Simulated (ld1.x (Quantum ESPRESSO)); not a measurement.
**A PAW potential for Mn, from input to tests**

Aim: build the potential from the settings below, then test how well it stands in for the atom: other configurations, scattering, ghost states and the plane-wave cutoff that it needs.

The numbers are computed with ld1.x (Quantum ESPRESSO) 7.5 (LDA (PW92), scalar-relativistic, spin-unpolarised reference atom).

### Step 1. Settings

Typed settings, in words:

```json
{
  "element": "manganese (Mn, Z = 25)",
  "type": "PAW",
  "frozen core": "[Ne]",
  "valence charge": "15",
  "reference configuration": "3s2 3p6 3d5 4s2 4p0",
  "partial waves": "3s (bound): rcut 1.35, rcutus 1.75 bohr; 4s (bound): rcut 1.35, rcutus 1.75 bohr; 3p (bound): rcut 1.45, rcutus 1.55 bohr; 4p (bound, empty): rcut 1.45, rcutus 1.55 bohr; 3d (bound): rcut 1.25, rcutus 1.50 bohr; 3d channel at 2.35 Ry: rcut 1.25, rcutus 1.50 bohr",
  "local potential": "all-electron potential smoothed inside 1.65 bohr (lloc = -1)",
  "core correction": "Bessel-smoothed model core inside 0.75 bohr",
  "augmentation charge": "BESSEL, radius 0.90 bohr"
}
```

### Step 2. Generation

Contents of Mn.in:

```
 &input
   title='Mn', zed=25., rel=1, dft='PW', iswitch=3,
   config='[Ar] 3d5 4s2 4p0',
   nld=3, rlderiv=1.90, eminld=-8.0, emaxld=5.0, deld=0.04
 /
 &inputp
   pseudotype=3, lpaw=.true., tm=.true., lloc=-1, rcloc=1.65,
   nlcc=.true., new_core_ps=.true., rcore=0.75,
   which_augfun='BESSEL', rmatch_augfun=0.90,
   file_pseudopw='Mn.UPF', file_wfcaegen='ae.wfc', file_wfcncgen='nc.wfc', file_beta='beta', file_chi='chi', file_wfcusgen='us.wfc'
 /
6
3S  1  0   2.00   0.00  1.35  1.75  0.0
4S  2  0   2.00   0.00  1.35  1.75  0.0
3P  2  1   6.00   0.00  1.45  1.55  0.0
4P  3  1   0.00   0.00  1.45  1.55  0.0
3D  3  2   5.00   0.00  1.25  1.50  0.0
3D  3  2   0.00   2.35  1.25  1.50  0.0
 &test
   configts(1)='3s2 3p6 3d5 4s2 4p0'
 /
```

Run with:

```
$ ld1.x < Mn.in > Mn.out
```

The output, Mn.out (without the banner and most projector matrices):

```text
     Program LD1 v.7.5
     --------------------------- All-electron run ----------------------------

     Mn
     scalar relativistic calculation

     atomic number is 25.00
     dft =PW   lsd =0 sic =0 latt =0  beta=0.20 tr2=1.0E-14
     Exchange-correlation= PW
                           (   1   4   0   0   0   0   0)
     mesh =1187 r(mesh) = 100.09544 a.u. xmin = -7.00 dx = 0.01250
     1 Ry =  13.60569312 eV, c = 137.03599908

     n l     nl                  e(Ry)          e(Ha)          e(eV)
     1 0     1S 1( 2.00)      -471.4646      -235.7323     -6414.6023
     2 0     2S 1( 2.00)       -54.5507       -27.2753      -742.1997
     2 1     2P 1( 6.00)       -46.2867       -23.1433      -629.7626
     3 0     3S 1( 2.00)        -6.2773        -3.1387       -85.4073
     3 1     3P 1( 6.00)        -4.0049        -2.0025       -54.4897
     3 2     3D 1( 5.00)        -0.5152        -0.2576        -7.0091
     4 0     4S 1( 2.00)        -0.3883        -0.1941        -5.2828
     4 1     4P 1( 0.00)        -0.1081        -0.0540        -1.4703

     final scf error:  1.7E-15 reached in  31 iterations

     Etot =   -2312.282994 Ry,   -1156.141497 Ha,  -31460.212834 eV

     Ekin =    2336.655913 Ry,    1168.327956 Ha,   31791.823283 eV
     Encl =   -5524.265963 Ry,   -2762.132982 Ha,  -75161.467427 eV
     Eh   =     974.776183 Ry,     487.388092 Ha,   13262.505612 eV
     Exc  =     -99.449127 Ry,     -49.724563 Ha,   -1353.074302 eV

     normalization and overlap integrals

     s(1S/1S) =  1.000000  <r> =   0.0610  <r2> =    0.0050  r(max) =   0.0400
     s(2S/2S) =  1.000000  <r> =   0.2801  <r2> =    0.0927  r(max) =   0.2331
     s(2P/2P) =  1.000000  <r> =   0.2474  <r2> =    0.0753  r(max) =   0.1885
     s(3S/3S) =  1.000000  <r> =   0.8532  <r2> =    0.8413  r(max) =   0.7361
     s(3P/3P) =  1.000000  <r> =   0.9054  <r2> =    0.9685  r(max) =   0.7547
     s(3D/3D) =  1.000000  <r> =   1.2224  <r2> =    2.0235  r(max) =   0.7547
     s(4S/4S) =  1.000000  <r> =   3.0688  <r2> =   10.9442  r(max) =   2.4747
     s(4P/4P) =  1.000000  <r> =   4.4068  <r2> =   23.2062  r(max) =   3.3825

     ------------------------ End of All-electron run ------------------------

     --------------------- Generating PAW atomic setup --------------------

      Generating local potential from pseudized AE potential:
      Matching radius rcloc =   1.6500

      Local pseudo, rcloc= 1.659 Estimated cut-off energy=     8.97 Ry

      Computing core charge for nlcc:

       r > 0.75 : true rho core
      Core charge pseudized with two Bessel functions
      Integrated core pseudo-charge :   0.94
      Wfc-us  3S rcutus= 1.744  Estimated cut-off energy=    18.67 Ry
      Wfc-us  4S rcutus= 1.744  Estimated cut-off energy=    38.59 Ry
      Wfc-us  3P rcutus= 1.539  Estimated cut-off energy=    35.72 Ry
      Wfc-us  4P rcutus= 1.539  Estimated cut-off energy=    67.19 Ry
      Wfc-us  3D rcutus= 1.501  Estimated cut-off energy=    51.20 Ry
      Wfc-us  3D rcutus= 1.501  Estimated cut-off energy=    91.99 Ry

     Required augmentation: BESSEL   radius:    0.900000
     Suggested rho cutoff for augmentation: 119.79 Ry

     Estimated PAW energy = -281.456223 Ryd

     The PAW screened D coefficients
    -2.33245     1.61828     0.00000     0.00000     0.00000     0.00000
     1.61828     0.72445     0.00000     0.00000     0.00000     0.00000
     0.00000     0.00000    -3.39180    -0.44465     0.00000     0.00000
     0.00000     0.00000    -0.44465    -0.42372     0.00000     0.00000
     0.00000     0.00000     0.00000     0.00000    -1.78928    -1.63434
     0.00000     0.00000     0.00000     0.00000    -1.63434    -4.06466

     The PAW descreened D coefficients (US)
     2.29146    -1.97667     0.00000     0.00000     0.00000     0.00000
    -1.97667    -2.93716     0.00000     0.00000     0.00000     0.00000
     0.00000     0.00000     1.76412    -1.19203     0.00000     0.00000
     0.00000     0.00000    -1.19203    -1.11345     0.00000     0.00000
     0.00000     0.00000     0.00000     0.00000     3.07810    -0.32692
     0.00000     0.00000     0.00000     0.00000    -0.32692    -5.32726

     ------------------- End of pseudopotential generation -------------------

     [... the all-electron block is printed once more ...]


     Computing logarithmic derivative in   1.89154
     Computing logarithmic derivative in   1.89154
     Computing the partial wave expansion
     R is outside the sphere for l=    0 j= 0.00
     R is outside the sphere for l=    0 j= 0.00
     R is outside the sphere for l=    1 j= 0.00
     R is outside the sphere for l=    1 j= 0.00
     R is outside the sphere for l=    2 j= 0.00
     R is outside the sphere for l=    2 j= 0.00

     ---------------------- Testing the pseudopotential ----------------------

     Mn
     scalar relativistic calculation

     atomic number is 25.00   valence charge is 15.00
     dft = SLA  PW   NOGX NOGC   lsd =0 sic =0 latt =0  beta=0.20 tr2=1.0E-14
     mesh =1187 r(mesh) = 100.09544 xmin = -7.00 dx = 0.01250

     n l     nl             e AE (Ry)        e PS (Ry)    De AE-PS (Ry)
     1 0     3S   1( 2.00)       -6.27732       -6.27735        0.00003
     2 1     3P   1( 6.00)       -4.00492       -4.00494        0.00002
     3 2     3D   1( 5.00)       -0.51516       -0.51518        0.00002
     2 0     4S   1( 2.00)       -0.38828       -0.38828        0.00000
     3 1     4P   1( 0.00)       -0.10807       -0.10806       -0.00000

     eps = 5.5E-15  iter =  8

     Etot =   -2312.282994 Ry,   -1156.141497 Ha,  -31460.212834 eV
     Etotps =  -281.456146 Ry,    -140.728073 Ha,   -3829.405946 eV

     Ekin =     238.739423 Ry,     119.369711 Ha,    3248.215319 eV
     Encl =    -595.902735 Ry,    -297.951368 Ha,   -8107.669748 eV
     Ehrt =     175.156319 Ry,      87.578159 Ha,    2383.123120 eV
     Ecxc =     -99.449152 Ry,     -49.724576 Ha,   -1353.074637 eV
     (Ecc =      -1.576738 Ry,      -0.788369 Ha,     -21.452608 eV)

     ---------------------- End of pseudopotential test ----------------------
```

Run time: 2 s. Hardware: 1 thread of Neoverse-V2, shared host. This counts the later configuration tests of the new file too.

Partial waves on a coarse radial grid (AE all-electron, PS pseudo):

| r (bohr) | 4p AE | 4p PS |
| --- | --- | --- |
| 0.088 | 0.0840 | -0.0183 |
| 0.175 | 0.1021 | -0.0688 |
| 0.262 | 0.0415 | -0.1417 |
| 0.350 | -0.0424 | -0.2240 |
| 0.438 | -0.1143 | -0.2993 |
| 0.525 | -0.1608 | -0.3533 |
| 0.612 | -0.1816 | -0.3778 |
| 0.700 | -0.1806 | -0.3694 |
| 0.788 | -0.1626 | -0.3303 |
| 0.875 | -0.1332 | -0.2689 |
| 0.962 | -0.0964 | -0.1947 |
| 1.050 | -0.0547 | -0.1168 |
| 1.138 | -0.0110 | -0.0440 |
| 1.225 | 0.0325 | 0.0187 |
| 1.312 | 0.0753 | 0.0714 |
| 1.400 | 0.1171 | 0.1166 |
| 1.487 | 0.1564 | 0.1564 |
| 1.575 | 0.1938 | 0.1938 |
| 1.662 | 0.2283 | 0.2283 |
| 1.750 | 0.2606 | 0.2606 |
| 1.838 | 0.2904 | 0.2904 |
| 1.925 | 0.3174 | 0.3174 |
| 2.012 | 0.3420 | 0.3420 |
| 2.100 | 0.3646 | 0.3646 |
| 2.188 | 0.3850 | 0.3850 |
| 2.275 | 0.4030 | 0.4030 |

(Continued in part 2 of 2.)
